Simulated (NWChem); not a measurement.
# Atomisation of cyclopentadiene (C₅H₆)

```
C
H 1 1.1065
H 1 1.1065 2 105.51
C 1 1.4956 2 111.98 3 -122.06
C 4 1.3506 1 109.01 2 -120.86
H 4 1.0909 5 126.70 1 180.00
H 5 1.0917 4 126.11 6 0.00
C 5 1.4636 7 124.71 4 180.00
C 8 1.3506 5 109.18 7 180.00
H 9 1.0909 8 126.70 5 180.00
H 8 1.0917 9 126.11 10 0.00
```
Charge 0, spin multiplicity 1.

Everything below was run with NWChem. The geometry was optimised at PBE0/def2-SVP, a minimum by its harmonic frequencies. It is one conformer; others weren't searched.

Basis set: def2-TZVP. The atomisation energy is electronic alone: no zero-point, thermal, spin-orbit or counterpoise terms. No value is extrapolated to the basis-set limit. Free atoms are single determinants with multiplicities C 3, H 2.

B3LYP has NWChem's definition, with VWN1-RPA local correlation. The stability of the SCF solutions was not checked. Open-shell Hartree-Fock references start from PBE0 orbitals.

Question: For the atomisation energy, PBE0 gives 1191.8 kcal/mol and B3LYP gives 1171.2 kcal/mol. What do LDA (SVWN5), PBE, HF give?

Answer: LDA (SVWN5): 1355.0 kcal/mol; PBE: 1211.9 kcal/mol; HF: 877.7 kcal/mol.
